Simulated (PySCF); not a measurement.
**C3H8AsN (SMILES C/N=C\C[AsH2]) at 6 levels**

We compute a comparison of 6 runs (HF/STO-3G, HF/3-21G, HF/def2-SVP, B3LYP/6-31G*, SVWN5/cc-pVDZ, PBE0/def2-SVP) of C3H8AsN. Input form: a Python script.

The calculation is run with PySCF 2.14.0.

## (1) The structure to begin with

C3H8AsN: 13 atoms, total charge 0, spin state singlet. As SMILES, `C/N=C\C[AsH2]`. The shape comes from GFN2-xTB, which is rough for such elements, and wasn't checked as a minimum.

Bond lengths: C1–N2 1.436 Å, N2–C3 1.255 Å, C3–C4 1.500 Å, C4–As5 1.979 Å, C1–H6 1.095 Å, C1–H7 1.095 Å, C1–H8 1.089 Å, C3–H9 1.088 Å, C4–H10 1.098 Å, C4–H11 1.098 Å, As5–H12 1.503 Å, As5–H13 1.503 Å. Some angles: C1–N2–C3 121.3°, N2–C3–C4 127.1°, C3–C4–As5 115.3°, N2–C1–H6 111.6°, N2–C1–H7 111.5°, N2–C1–H8 107.8°, N2–C3–H9 115.7°, C4–C3–H9 117.2°, C3–C4–H10 109.1°, C3–C4–H11 109.1°.

## (2) Energy and forces at HF/STO-3G (run 1)

The input, calc.py:

```python
import pyscf.grad
from pyscf import gto, scf

molecule = gto.Mole()
molecule.atom = '''
C   -1.747330  -1.201070  -0.288710
N   -0.921540  -0.908310   0.848420
C    0.074990  -0.151560   0.753490
C    0.566170   0.546850  -0.480010
As   2.183840   1.659900  -0.234850
H   -2.190540  -0.293140  -0.710260
H   -1.177510  -1.693390  -1.083160
H   -2.544670  -1.865820   0.041020
H    0.636800   0.006800   1.671890
H    0.765830  -0.199570  -1.260110
H   -0.238890   1.177220  -0.880290
H    2.904250   0.628450   0.587520
H    1.688620   2.293650   1.035070
'''
molecule.spin = 0
molecule.max_memory = 1860
molecule.verbose = 3
molecule.basis = 'sto-3g'
molecule.build()

calc0 = scf.RHF(molecule)
calc0.conv_tol = 1e-10
calc0.kernel()
if not calc0.converged:
    calc0 = calc0.newton().run(calc0.mo_coeff, calc0.mo_occ)

energy = calc0.e_tot
print(f'total energy: {energy:.8f} hartree')
grad = calc0.Gradients().kernel()
calc0.analyze()
```

Run with:

```console
OMP_NUM_THREADS=1 python calc.py
```

What it wrote:

```text
converged SCF energy = -2379.85730980436
total energy: -2379.85730980 hartree
--------------- RHF gradients ---------------
         x                y                z
0 C     0.0204033550     0.0046833262     0.0369398015
1 N     0.0006344483     0.0139363694    -0.0491864825
2 C    -0.0140425825    -0.0071622172    -0.0106915901
3 C    -0.0153424888    -0.0195093648     0.0300126830
4 As     0.0105535540     0.0176685003    -0.0377665176
5 H     0.0005400590     0.0032368138    -0.0002622325
6 H     0.0030223809    -0.0001751765    -0.0011003148
7 H     0.0015808389    -0.0000714017     0.0046141251
8 H    -0.0021292933    -0.0011392694    -0.0017928627
9 H     0.0005123558    -0.0062372748    -0.0062144331
10 H    -0.0071343443     0.0040894731    -0.0033284483
11 H     0.0065242279    -0.0125643489     0.0172493710
12 H    -0.0051225108     0.0032445705     0.0215269011
----------------------------------------------
**** MO energy ****
MO #1   energy= -427.594419130715  occ= 2
MO #2   energy= -54.4674944941564  occ= 2
MO #3   energy= -49.3655591724875  occ= 2
MO #4   energy= -49.365520470004   occ= 2
MO #5   energy= -49.364373648911   occ= 2
MO #6   energy= -15.3256626105962  occ= 2
MO #7   energy= -11.0795108249343  occ= 2
MO #8   energy= -11.0727661168136  occ= 2
MO #9   energy= -11.0332929760754  occ= 2
MO #10  energy= -7.32954036040964  occ= 2
MO #11  energy= -5.26763550219595  occ= 2
MO #12  energy= -5.26755507884321  occ= 2
MO #13  energy= -5.26121280900087  occ= 2
MO #14  energy= -1.1840671605569   occ= 2
MO #15  energy= -1.14681770762655  occ= 2
MO #16  energy= -1.14680608157337  occ= 2
MO #17  energy= -1.14059908319171  occ= 2
MO #18  energy= -1.14011343223508  occ= 2
MO #19  energy= -1.13707828457374  occ= 2
MO #20  energy= -0.962531639112266 occ= 2
MO #21  energy= -0.89672357569153  occ= 2
MO #22  energy= -0.729874639846527 occ= 2
MO #23  energy= -0.710963350562371 occ= 2
MO #24  energy= -0.592814378932248 occ= 2
MO #25  energy= -0.583765733377649 occ= 2
MO #26  energy= -0.565076575795154 occ= 2
MO #27  energy= -0.538802733328841 occ= 2
MO #28  energy= -0.493878073728553 occ= 2
MO #29  energy= -0.431213479185286 occ= 2
MO #30  energy= -0.409108603293927 occ= 2
MO #31  energy= -0.349603371810857 occ= 2
MO #32  energy= -0.325409721774611 occ= 2
MO #33  energy= -0.281547548207776 occ= 2
MO #34  energy= 0.301440279444152  occ= 0
MO #35  energy= 0.381973155839968  occ= 0
MO #36  energy= 0.401960709518143  occ= 0
MO #37  energy= 0.578529534451154  occ= 0
MO #38  energy= 0.625738806487782  occ= 0
MO #39  energy= 0.668043927792164  occ= 0
MO #40  energy= 0.669233038049081  occ= 0
MO #41  energy= 0.702002669867789  occ= 0
MO #42  energy= 0.709043592494443  occ= 0
MO #43  energy= 0.730880997912022  occ= 0
MO #44  energy= 0.741656974848247  occ= 0
MO #45  energy= 0.864552764658087  occ= 0
MO #46  energy= 1.05165403591254   occ= 0
 ** Mulliken atomic charges  **
charge of    0C =     -0.04298
charge of    1N =     -0.16964
charge of    2C =      0.04125
charge of    3C =     -0.18768
charge of    4As =      0.33645
charge of    5H =      0.04084
charge of    6H =      0.04112
charge of    7H =      0.04339
charge of    8H =      0.02776
charge of    9H =      0.03691
charge of   10H =      0.03696
charge of   11H =     -0.10217
charge of   12H =     -0.10221
Dipole moment(X, Y, Z, Debye):  0.15188,  0.41271, -1.08981
```

Wall time 6.9 s (1 thread of Intel Xeon at 2.70GHz, shared host); peak memory 0.12 GiB.

## (3) Energy and forces at HF/3-21G (run 2)

The input, run.py:

```python
# C/N=C\C[AsH2]
import pyscf.grad
from pyscf import gto

molecule = gto.M(
    atom=[
    ('C', (-1.747330, -1.201070, -0.288710)),
    ('N', (-0.921540, -0.908310, 0.848420)),
    ('C', (0.074990, -0.151560, 0.753490)),
    ('C', (0.566170, 0.546850, -0.480010)),
    ('As', (2.183840, 1.659900, -0.234850)),
    ('H', (-2.190540, -0.293140, -0.710260)),
    ('H', (-1.177510, -1.693390, -1.083160)),
    ('H', (-2.544670, -1.865820, 0.041020)),
    ('H', (0.636800, 0.006800, 1.671890)),
    ('H', (0.765830, -0.199570, -1.260110)),
    ('H', (-0.238890, 1.177220, -0.880290)),
    ('H', (2.904250, 0.628450, 0.587520)),
    ('H', (1.688620, 2.293650, 1.035070)),
],
    basis='3-21g',
    max_memory=1860,
    spin=0,
    verbose=3,
)

hf = molecule.RHF()
hf.conv_tol = 1e-10
hf.kernel()
if not hf.converged:
    hf = hf.newton().run(hf.mo_coeff, hf.mo_occ)

etot = hf.e_tot
print('Final energy', etot)
grad = hf.Gradients().kernel()
hf.analyze()
```

Run with:

```console
OMP_NUM_THREADS=1 python run.py
```

What it wrote:

```text
converged SCF energy = -2395.12095834055
[... 13 lines left out ...]
MO #4   energy= -49.7214906032811  occ= 2
[... 6 lines left out ...]
MO #11  energy= -5.80190935734176  occ= 2
[... 6 lines left out ...]
MO #18  energy= -2.02159080042983  occ= 2
[... 6 lines left out ...]
MO #25  energy= -0.623681408424343 occ= 2
[... 6 lines left out ...]
MO #32  energy= -0.390054328537306 occ= 2
[... 6 lines left out ...]
MO #39  energy= 0.29083022241767   occ= 0
[... 6 lines left out ...]
MO #46  energy= 0.578336216696904  occ= 0
[... 6 lines left out ...]
MO #53  energy= 0.971101153004547  occ= 0
[... 6 lines left out ...]
MO #60  energy= 1.26331850453326   occ= 0
[... 6 lines left out ...]
MO #67  energy= 1.49066510126591   occ= 0
[... 6 lines left out ...]
MO #74  energy= 3.01369227814651   occ= 0
[... 14 lines left out ...]
Dipole moment(X, Y, Z, Debye):  0.02544,  0.47768, -1.66979
```

Wall time 4.8 s (1 thread of Intel Xeon at 2.70GHz, shared host); peak memory 0.15 GiB.

Run 3 isn't shown in full; the table further down has it.

## (4) Energy and forces at B3LYP/6-31G(d) (spherical functions) (run 4)

The input, job.py:

```python
import pyscf.grad
from pyscf import gto, dft

mol = gto.Mole()
mol.atom = '''
C       -1.747330      -1.201070      -0.288710
N       -0.921540      -0.908310       0.848420
C        0.074990      -0.151560       0.753490
C        0.566170       0.546850      -0.480010
As       2.183840       1.659900      -0.234850
H       -2.190540      -0.293140      -0.710260
H       -1.177510      -1.693390      -1.083160
H       -2.544670      -1.865820       0.041020
H        0.636800       0.006800       1.671890
H        0.765830      -0.199570      -1.260110
H       -0.238890       1.177220      -0.880290
H        2.904250       0.628450       0.587520
H        1.688620       2.293650       1.035070
'''
mol.max_memory = 1860
mol.verbose = 4
mol.basis = '6-31g*'
mol.build()

myscf = dft.RKS(mol, xc='b3lyp')
myscf.grids.level = 5
myscf.conv_tol = 1e-10
myscf.kernel()
if not myscf.converged:
    myscf = myscf.newton().run(myscf.mo_coeff, myscf.mo_occ)

etot = myscf.e_tot
print('Final energy', etot)
grad = myscf.Gradients().kernel()
myscf.analyze()
```

Run with:

```console
OMP_NUM_THREADS=1 python job.py
```

What it wrote:

```text
PySCF version 2.14.0

[... 84 lines left out ...]
Final energy -2409.464349223173
[... 24 lines left out ...]
MO #4   energy= -48.1429093845485  occ= 2
[... 9 lines left out ...]
MO #14  energy= -1.63430374735544  occ= 2
[... 9 lines left out ...]
MO #24  energy= -0.467604930520833 occ= 2
[... 9 lines left out ...]
MO #34  energy= -0.00369448322814048 occ= 0
[... 9 lines left out ...]
MO #44  energy= 0.202030250107869  occ= 0
[... 9 lines left out ...]
MO #54  energy= 0.525219095019767  occ= 0
[... 9 lines left out ...]
MO #64  energy= 0.822905712301216  occ= 0
[... 9 lines left out ...]
MO #74  energy= 1.08517732021348   occ= 0
[... 9 lines left out ...]
MO #84  energy= 1.80599532451989   occ= 0
[... 9 lines left out ...]
MO #94  energy= 2.40442475840826   occ= 0
[... 9 lines left out ...]
MO #104 energy= 3.98680654472033   occ= 0
[... 81 lines left out ...]
pop of  4 As 4dyz         0.00643
pop of  4 As 4dz^2        0.00482
pop of  4 As 4dxz         0.00407
pop of  4 As 4dx2-y2      0.00157
pop of  4 As 5dxy         0.00078
pop of  4 As 5dyz         0.00080
pop of  4 As 5dz^2        0.00058
pop of  4 As 5dxz         0.00050
pop of  4 As 5dx2-y2      0.00021
pop of  5 H 1s            0.89424
pop of  5 H 2s            0.00771
pop of  6 H 1s            0.89364
pop of  6 H 2s            0.00773
pop of  7 H 1s            0.87938
pop of  7 H 2s            0.00824
pop of  8 H 1s            0.89301
pop of  8 H 2s            0.00850
pop of  9 H 1s            0.87532
pop of  9 H 2s            0.00719
pop of  10 H 1s           0.87523
pop of  10 H 2s           0.00719
pop of  11 H 1s           1.01140
pop of  11 H 2s           0.00431
pop of  12 H 1s           1.01140
pop of  12 H 2s           0.00431
 ** Mulliken atomic charges  **
charge of    0C =     -0.21098
charge of    1N =     -0.23347
charge of    2C =      0.03736
charge of    3C =     -0.34965
charge of    4As =      0.14555
charge of    5H =      0.09805
charge of    6H =      0.09863
charge of    7H =      0.11238
charge of    8H =      0.09849
charge of    9H =      0.11749
charge of   10H =      0.11758
charge of   11H =     -0.01571
charge of   12H =     -0.01572
Dipole moment(X, Y, Z, Debye): -0.14451,  0.24491, -1.27075
```

Run time: 74 s. Hardware: 1 thread of Intel Xeon at 2.70GHz, shared host; peak memory 1 GiB.

Run 5 isn't shown in full; the table further down has it.

## (5) Energy and forces at PBE0/def2-SVP (run 6)

The input, input.py:

```python
import pyscf.grad
from pyscf import gto, dft

system = gto.Mole()
system.atom = '''
C       -1.747330      -1.201070      -0.288710
N       -0.921540      -0.908310       0.848420
C        0.074990      -0.151560       0.753490
C        0.566170       0.546850      -0.480010
As       2.183840       1.659900      -0.234850
H       -2.190540      -0.293140      -0.710260
H       -1.177510      -1.693390      -1.083160
H       -2.544670      -1.865820       0.041020
H        0.636800       0.006800       1.671890
H        0.765830      -0.199570      -1.260110
H       -0.238890       1.177220      -0.880290
H        2.904250       0.628450       0.587520
H        1.688620       2.293650       1.035070
'''
system.basis = 'def2-svp'
system.max_memory = 1860
system.verbose = 4
system.charge = 0
system.spin = 0
system.build()

calc0 = dft.RKS(system)
calc0.xc = 'pbe0'
calc0.conv_tol = 1e-10
calc0.grids.level = 5
calc0.kernel()
if not calc0.converged:
    calc0 = calc0.newton().run(calc0.mo_coeff, calc0.mo_occ)

e_tot = calc0.e_tot
print('E(%s) = %.9f' % ('PBE0', e_tot))
grad = calc0.Gradients().kernel()
calc0.analyze()
```

Run with:

```console
OMP_NUM_THREADS=1 python input.py
```

What it wrote:

```text
PySCF version 2.14.0

[... 98 lines left out ...]
Nuclear Repulsion Energy =             315.669029329896546
[... 13 lines left out ...]
MO #8   energy= -10.2552173675124  occ= 2
[... 11 lines left out ...]
MO #20  energy= -0.773881996639677 occ= 2
[... 11 lines left out ...]
MO #32  energy= -0.283775996301727 occ= 2
[... 11 lines left out ...]
MO #44  energy= 0.204573971966887  occ= 0
[... 11 lines left out ...]
MO #56  energy= 0.53119772802695   occ= 0
[... 11 lines left out ...]
MO #68  energy= 0.73619999981194   occ= 0
[... 11 lines left out ...]
MO #80  energy= 1.22290426202363   occ= 0
[... 11 lines left out ...]
MO #92  energy= 1.74518999674632   occ= 0
[... 11 lines left out ...]
MO #104 energy= 2.07115758335592   occ= 0
[... 11 lines left out ...]
MO #116 energy= 2.76421782412424   occ= 0
[... 11 lines left out ...]
MO #128 energy= 3.36430404397576   occ= 0
[... 105 lines left out ...]
pop of  8 H 1s            0.89464
pop of  8 H 2s            0.00897
pop of  8 H 2px           0.00038
pop of  8 H 2py           0.00022
pop of  8 H 2pz           0.00140
pop of  9 H 1s            0.87072
pop of  9 H 2s            0.00739
pop of  9 H 2px           0.00012
pop of  9 H 2py           0.00053
pop of  9 H 2pz           0.00066
pop of  10 H 1s           0.87061
pop of  10 H 2s           0.00739
pop of  10 H 2px          0.00064
pop of  10 H 2py          0.00039
pop of  10 H 2pz          0.00028
pop of  11 H 1s           1.00952
pop of  11 H 2s           0.00455
pop of  11 H 2px          0.00080
pop of  11 H 2py          0.00160
pop of  11 H 2pz          0.00130
pop of  12 H 1s           1.00953
pop of  12 H 2s           0.00454
pop of  12 H 2px          0.00044
pop of  12 H 2py          0.00064
pop of  12 H 2pz          0.00261
 ** Mulliken atomic charges  **
charge of    0C =     -0.20533
charge of    1N =     -0.24274
charge of    2C =      0.04609
charge of    3C =     -0.35218
charge of    4As =      0.14495
charge of    5H =      0.09772
charge of    6H =      0.09833
charge of    7H =      0.11303
charge of    8H =      0.09440
charge of    9H =      0.12057
charge of   10H =      0.12069
charge of   11H =     -0.01776
charge of   12H =     -0.01777
Dipole moment(X, Y, Z, Debye): -0.08422,  0.31699, -1.37515
```

It took 2 min on 1 thread of Intel Xeon at 2.70GHz, shared host; peak memory 1.4 GiB.

## (6) All runs side by side

```csv
run,level,integration grid,energy (Eh),dipole moment (D),HOMO energy (eV),LUMO energy (eV),wall time
1,HF/STO-3G,–,-2379.857310,1.18,-7.66,8.20,6.9 s
2,HF/3-21G,–,-2395.120958,1.74,-9.75,4.14,4.8 s
3,HF/def2-SVP,–,-2406.458623,1.60,-10.01,3.71,35 s
4,B3LYP/6-31G* (spherical functions),5,-2409.464349,1.30,-6.36,-0.10,74 s
5,SVWN5/cc-pVDZ,5,-2404.837781,1.26,-5.29,-1.30,71 s
6,PBE0/def2-SVP,5,-2408.832614,1.41,-6.72,-0.12,2 min
```

## (7) Summary of results

```
                       quantity           value
            run 6: total energy  -2408.83261 Eh
           run 6: dipole moment          1.41 D
             run 6: HOMO energy        -6.72 eV
             run 6: LUMO energy        -0.12 eV
           run 6: HOMO–LUMO gap         6.60 eV
run 6: largest force on an atom      0.790 eV/Å
```

The dipole moment runs from 1.18 D (HF/STO-3G) to 1.74 D (HF/3-21G). Basis or surroundings differ between these two runs. The HOMO–LUMO gap runs from 4.00 eV (SVWN5/cc-pVDZ) to 15.86 eV (HF/STO-3G). Totals of different functionals can't be ranked against each other. All runs together took 5.2 min, the longest 2 min.
